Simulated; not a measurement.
What does this script print? It uses the program's Python interface.

`run_opt.py`:
```python
"""Geometry optimisation of C2H8Si2."""

import warnings

import dft as az
import numpy as np

warnings.simplefilter("ignore", az.DeckWarning)

geometry_ang = [
    ("C", [-0.8394, 0.447, -0.6372]),
    ("C", [-0.2059, 0.961, 0.6746]),
    ("Si", [1.3038, -0.1779, 0.5006]),
    ("Si", [-0.1862, -1.3134, -0.5588]),
    ("H", [-0.5234, 0.994, -1.5688]),
    ("H", [-1.9802, 0.5852, -0.6418]),
    ("H", [-0.7507, 0.7477, 1.5881]),
    ("H", [0.0927, 2.0453, 0.6861]),
    ("H", [1.8183, -0.689, 1.8641]),
    ("H", [2.3975, 0.4155, -0.3239]),
    ("H", [0.0587, -1.8992, -1.8666]),
    ("H", [-1.1082, -2.1712, 0.3175]),
]
c2h8si2 = az.Crystal.molecule()
for symbol, xyz in geometry_ang:
    c2h8si2 = c2h8si2.atom(symbol, xyz)

model = c2h8si2.calculation()
model = model.basis(gaussian="def2-SVP")
model = model.functional("cam_b3lyp")
symbols = [site.symbol for site in c2h8si2.cartesian_sites]
start = np.array([site.position_ang for site in c2h8si2.cartesian_sites], dtype=float)
summary = model.relax(force_tolerance=0.005, max_steps=100).run(threads=1, backend="cpu").report
end = np.array(summary["positions_ang"])

print("reference energy %16.6f eV" % summary["reference_energy_ev"])
print("total energy     %16.6f eV" % summary["free_energy_ev"])
print("occupied (up, down):", summary["n_occupied"], " virtual:", summary["n_virtual"], " frozen:", summary["n_frozen"])

print("bond        before    after (A)")
for i, j in [(0, 1), (0, 3), (0, 4), (0, 5), (1, 2), (1, 6), (1, 7), (2, 3), (2, 8), (2, 9), (3, 10), (3, 11)]:
    d0, d1 = (np.linalg.norm(xyz[i] - xyz[j]) for xyz in (start, end))
    print(f"{symbols[i]}{i}-{symbols[j]}{j}".ljust(10), f"{d0:8.4f} {d1:8.4f}")
```

Running `python run_opt.py` prints:
```text
reference energy    -17951.229906 eV
total energy        -17951.229906 eV
occupied (up, down): [24, 24]  virtual: [80, 80]  frozen: 0
bond        before    after (A)
C0-C1        1.5448   1.5575
C0-Si3       1.8793   1.9169
C0-H4        1.1256   1.1027
C0-H5        1.1491   1.1007
C1-Si2       1.8991   1.9169
C1-H6        1.0848   1.1027
C1-H7        1.1247   1.1007
Si2-Si3      2.1522   2.3363
Si2-H8       1.5444   1.4901
Si2-H9       1.4927   1.4918
Si3-H10      1.4538   1.4901
Si3-H11      1.5342   1.4918
```

Notes:
- The settings weren't tested for convergence.
- The end point is the stationary point reached from this start; no frequency run checks that it is a minimum, and the basis set is modest.
- The whole script took 70 s on 1 thread of AMD EPYC 7R43 64-Core Processor (Zen 3), with other jobs on the host, peak memory 0.35 GiB.

(Lines on the test bed's own set-up are left out of the output.)
